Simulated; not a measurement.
# CdO: response to strain

CdO is deformed so: z strained by -1.5 % at fixed volume. What stress and forces result, by LAPW, PAW and all-electron datasets made for the crystal?

Method: DFT PBE, scalar-relativistic.

### 1 The starting structure

Symmetry: F-43m, No. 216, cubic system. Conventional cell: a = 5.134 Å, b = 5.134 Å, c = 5.134 Å, α = 90.00°, β = 90.00°, γ = 90.00°. Around Cd (site symmetry -43m) lie 4 O at 2.22 Å. O (site symmetry -43m) is surrounded by 4 Cd at 2.22 Å.

Structure file:

```
Cd O
1.0
     0.00000    2.56708    2.56708
     2.56708    0.00000    2.56708
     2.56708    2.56708    0.00000
Cd O
1 1
Direct
  0.00000 0.00000 0.00000
  0.25000 0.25000 0.25000
```

Atoms are numbered in the order of the input: Cd1, O2.

### 2 After the deformation

Space group F-43m before, I-4m2 after.

### 3 Full-potential LAPW

Input file input.yaml:

```yaml
crystal:
  lattice:
    - [0.0, 2.5865537464, 2.5285750763]
    - [2.5865537464, 0.0, 2.5285750763]
    - [2.5865537464, 2.5865537464, 0.0]
  atoms:
    - { symbol: Cd, position: [0.0, 0.0, 0.0] }
    - { symbol: O, position: [0.25, 0.25, 0.25] }
kpoints:
  mp_grid: { grid: [13, 13, 13] }
scf:
  occupations: { method: fermi_dirac, width: 0.05 }
hamiltonian:
  xc: pbe
  pseudopotentials: { kind: all_electron, lapw: { basis_error: 0.0005 } }
output:
  forces: true
  stress: true
  eigenvalues: true
```

Launch:

```console
> dft run input.yaml --threads 1 --pin off --max-ram 2048MiB --backend cpu --events-out ev --progress --plain --runs-dir out
```

Standard output, cut to the lines that bear on the results:

```text
LAPW: plane waves up to 9.869 Å⁻¹, error target 5.0e-4 eV per atom; small_component_spin mean_spin; O in spheres of 0.990 Å, 8 of its electrons in bands, Dirac shells []; Cd in spheres of 1.233 Å, 30 of its electrons in bands, Dirac shells []
[...]
Pseudopotentials: kind: all_electron
Pseudopotential: Cd, LAPW, valence charge 30, Koelling and Harmon's equation, gaussian nucleus
Pseudopotential: O, LAPW, valence charge 8, Koelling and Harmon's equation, gaussian nucleus
Functional definition: PBE
[...]
Crystal: 2 atoms, lattice volume = 33.834 Å³
Basis set: ecut = 371.09608509355775 eV, 535 PW (Γ), exchange–correlation at level 2
Bands: 23, of which v1, the nominal top of the filled ones, is band 19 counted from 1 (18 counted from 0)
Symmetry: 8 space group operations
Space group: I-4m2 (ITA 119), of the structure as read, at distance tolerance 3.2e-5 Å
k-points: 196 of 2197 (time reversal used)
[...]
SCF iter   1: F=—  HF=-154285.376972 eV  |F-HF|=—  |Δ(HF+E_count)|=         —  Δρ=9.39e-2  dr2=4.48e0  ethr=1.18e-2  ⟨swp⟩=2.0  Hψ=26059  notcnv=0
[...]
the basis was enlarged: its passes take 160.4 KiB over the memory plan, 1 of 1 planned eigensolver slots
[...]
SCF iter   8: F=-154283.346815 eV  HF=-154283.346815 eV  |F-HF|=1.11e-9  |Δ(HF+E_count)|=   1.91e-6  Δρ=1.31e-6  dr2=8.58e-10  ethr=4.87e-9  ⟨swp⟩=2.1  Hψ=12972  notcnv=0
[...]
SCF converged after 8 iterations
Free energy (F): -154283.346815 eV
[...]
E sigma→0 (E₀):  -154283.346687 eV
Entropy (-TS):   -0.000255 eV (-0.127 meV/atom)
Fermi energy:    9.203535 eV
[...]
--- Forces (eV/Å), atoms counted from 1 ---
  atom   1  Cd    -0.00000000    -0.00000000     0.00000000
  atom   2  O      0.00000000     0.00000000     0.00000000
[...]
--- Stress (GPa, compression-positive) ---
       -0.062297       0.000000      -0.000000
        0.000000      -0.062297       0.000000
       -0.000000       0.000000       0.274403
  P = ⅓ Tr σ = 0.0499 GPa (0.499 kbar)
--- Band table (eV; the first three rows and the last of 196) ---
  k-point 0: bands = ["-495.5011", "-378.4307", "-378.4268", "-378.4268", "-378.4250", "-378.4223", "-91.1170", "-52.2099", "-52.2020", "-52.2020", "-7.6118", "2.1038", "2.1038", "2.1376", "2.9173", "2.9378", "8.7737", "9.0276", "9.0276", "9.0793", "21.0986", "21.1403", "21.1403"]
[...]
```

Wall time 91 s (1 thread of Arm Neoverse V1, shared host); peak memory 0.66 GiB.

This run gives: pressure 0.05 GPa.

### 4 PAW on the default files

input.yaml: that of step 3 with these lines changed.

```diff
@@ -14,3 +14,3 @@
   xc: pbe
-  pseudopotentials: { kind: all_electron, lapw: { basis_error: 0.0005 } }
+  pseudopotentials: { kind: paw }
 output:
@@ -19 +19,2 @@
   eigenvalues: true
+  efg: { contact_densities: true }
```

Launch:

```console
> dft run input.yaml --threads 1 --pin off --max-ram 2048MiB --backend cpu --events-out ev --progress --plain --runs-dir out
```

Standard output, cut to the lines that bear on the results:

```text
Cd: output.efg is read without spin–orbit coupling, which moves field gradients at and beside such atoms by some per cent and up to a factor of two; PAW files take it under magnetization.noncollinear and magnetization.spin_orbit
[...]
Pseudopotentials: kind: paw
Pseudopotential: Cd, paw, valence charge 20, recommended cutoff 420 eV (normal)
Pseudopotential: O, paw, valence charge 6, recommended cutoff 420 eV (normal)
[... 1 set-up line as earlier in the session ...]
[...]
Crystal: 2 atoms, lattice volume = 33.834 Å³
Basis set: ecut = 420 eV, 637 PW (Γ), exchange–correlation on 50×50×50 points (8 copies of the dense FFT grid, shifted against one another)
Bands: 17, of which v1, the nominal top of the filled ones, is band 13 counted from 1 (12 counted from 0)
[... 2 set-up lines as earlier in the session ...]
[...]
  atom   1  Cd     0.00000000     0.00000000    -0.00000000
  atom   2  O      0.00000000     0.00000000    -0.00000000
[...]
--- Stress (GPa, compression-positive) ---
       -0.126652      -0.000000       0.000000
       -0.000000      -0.126652       0.000000
        0.000000       0.000000       0.213575
  P = ⅓ Tr σ = -0.0132 GPa (-0.132 kbar)
--- PAW observables at the nuclei: V_zz in 10²¹ V/m², potentials from the cell's mean, atoms counted from 1 ---
  atom   1  Cd V_zz =    +0.787199   η = 0.0000   by run symmetry: allowed
            electrostatic potential = -7706.655833 V   contact ρ = 1035876.205066 e/Å³
  atom   2  O  V_zz =    -0.274758   η = 0.0000   by run symmetry: allowed
            electrostatic potential = -624.268791 V   contact ρ = 2158.978948 e/Å³
--- Band table (eV; the first three rows and the last of 196) ---
  k-point 0: bands = ["-91.8537", "-52.9493", "-52.9405", "-52.9405", "-8.3621", "1.3582", "1.3582", "1.3924", "2.1737", "2.1936", "8.0243", "8.2796", "8.2796", "8.3315", "20.3449", "20.3871", "20.3871"]
[...]
```

It took 9.6 s on 1 thread of Arm Neoverse V1, shared host; peak memory 0.42 GiB.

Read from it: pressure -0.01 GPa; Vzz Cd1 0.79 (η = 0.00), O2 -0.27 (η = 0.00) (10²¹ V/m²).

### 5 Datasets made for this crystal

input.yaml: that of step 4 with these lines changed.

```diff
@@ -14,3 +14,3 @@
   xc: pbe
-  pseudopotentials: { kind: paw }
+  pseudopotentials: { kind: all_electron, datasets: crystal }
 output:
```

Launch:

```console
> dft run input.yaml --threads 1 --pin off --max-ram 2048MiB --backend cpu --events-out ev --progress --plain --runs-dir out
```

Standard output, cut to the lines that bear on the results:

```text
[...]
Cd: output.efg is read without spin–orbit coupling, which moves field gradients at and beside such atoms by some per cent and up to a factor of two; PAW files take it under magnetization.noncollinear and magnetization.spin_orbit
[...]
[... 1 set-up line as earlier in the session ...]
Pseudopotential: Cd, paw, valence charge 20, recommended cutoff 360 eV (normal), Koelling and Harmon's equation, gaussian nucleus
Pseudopotential: O, paw, valence charge 6, recommended cutoff 360 eV (normal), Koelling and Harmon's equation, gaussian nucleus
[... 1 set-up line as earlier in the session ...]
[...]
Crystal: 2 atoms, lattice volume = 33.834 Å³
Basis set: ecut = 360 eV, 535 PW (Γ), exchange–correlation on 48×48×48 points (8 copies of the dense FFT grid, shifted against one another)
Bands: 13, of which v1, the nominal top of the filled ones, is band 9 counted from 1 (8 counted from 0)
[... 1 set-up line as earlier in the session ...]
[...]
--- Forces (eV/Å), atoms counted from 1 ---
  atom   1  Cd     0.00000000     0.00000000     0.00000000
  atom   2  O      0.00000000    -0.00000000    -0.00000000
[...]
--- Stress (GPa, compression-positive) ---
       -0.057101      -0.000000       0.000000
       -0.000000      -0.057101       0.000000
        0.000000       0.000000       0.279336
  P = ⅓ Tr σ = 0.0550 GPa (0.550 kbar)
  It holds what live shells' own plane waves past their cutoff add
--- PAW observables at the nuclei: V_zz in 10²¹ V/m², potentials from the cell's mean, atoms counted from 1 ---
  atom   1  Cd V_zz =    +0.783503   η = 0.0000   by run symmetry: allowed
            electrostatic potential = -7706.501142 V   contact ρ = 1035856.803715 e/Å³
  atom   2  O  V_zz =    -0.271463   η = 0.0000   by run symmetry: allowed
            electrostatic potential = -624.328990 V   contact ρ = 2159.503096 e/Å³
--- Band table (eV; the first three rows and the last of 196) ---
  k-point 0: bands = ["-7.6118", "2.1038", "2.1038", "2.1376", "2.9173", "2.9379", "8.7737", "9.0275", "9.0275", "9.0792", "21.0986"]
[...]
```

Run time: 28 s. Hardware: 1 thread of Arm Neoverse V1, shared host; peak memory 0.72 GiB.

Result: pressure 0.06 GPa; Vzz Cd1 0.78 (η = 0.00), O2 -0.27 (η = 0.00) (10²¹ V/m²).

### 6 Side by side

Stress (GPa, compression positive):

```
          method     xx     yy    zz    yz    xz    xy
            LAPW  -0.06  -0.06  0.27  0.00  0.00  0.00
             PAW  -0.13  -0.13  0.21  0.00  0.00  0.00
crystal datasets  -0.06  -0.06  0.28  0.00  0.00  0.00
```

| method | pressure (GPa) | Vzz Cd1 (10²¹ V/m²) | Vzz O2 (10²¹ V/m²) | SCF cycles, all passes | time |
| --- | --- | --- | --- | --- | --- |
| LAPW | 0.05 | – | – | 8 | 91 s |
| PAW | -0.01 | 0.79 | -0.27 | 6 | 9.6 s |
| crystal datasets | 0.06 | 0.78 | -0.27 | 9 | 28 s |

### 7 What came out

```
                                 quantity                                            value
                                 pressure  LAPW 0.05, PAW -0.01, crystal datasets 0.06 GPa
largest shear or deviatoric stress (LAPW)                                         0.22 GPa
```

What this shows: The largest part of the stress beyond the pressure is 0.22 GPa in size, in the zz component; the atoms are carried along and not relaxed. No run of the undeformed cell stands beside it, so the pressure holds what the given cell had before the change. PAW: stress within 0.06 GPa of LAPW. Crystal datasets: stress within 0.01 GPa of LAPW.
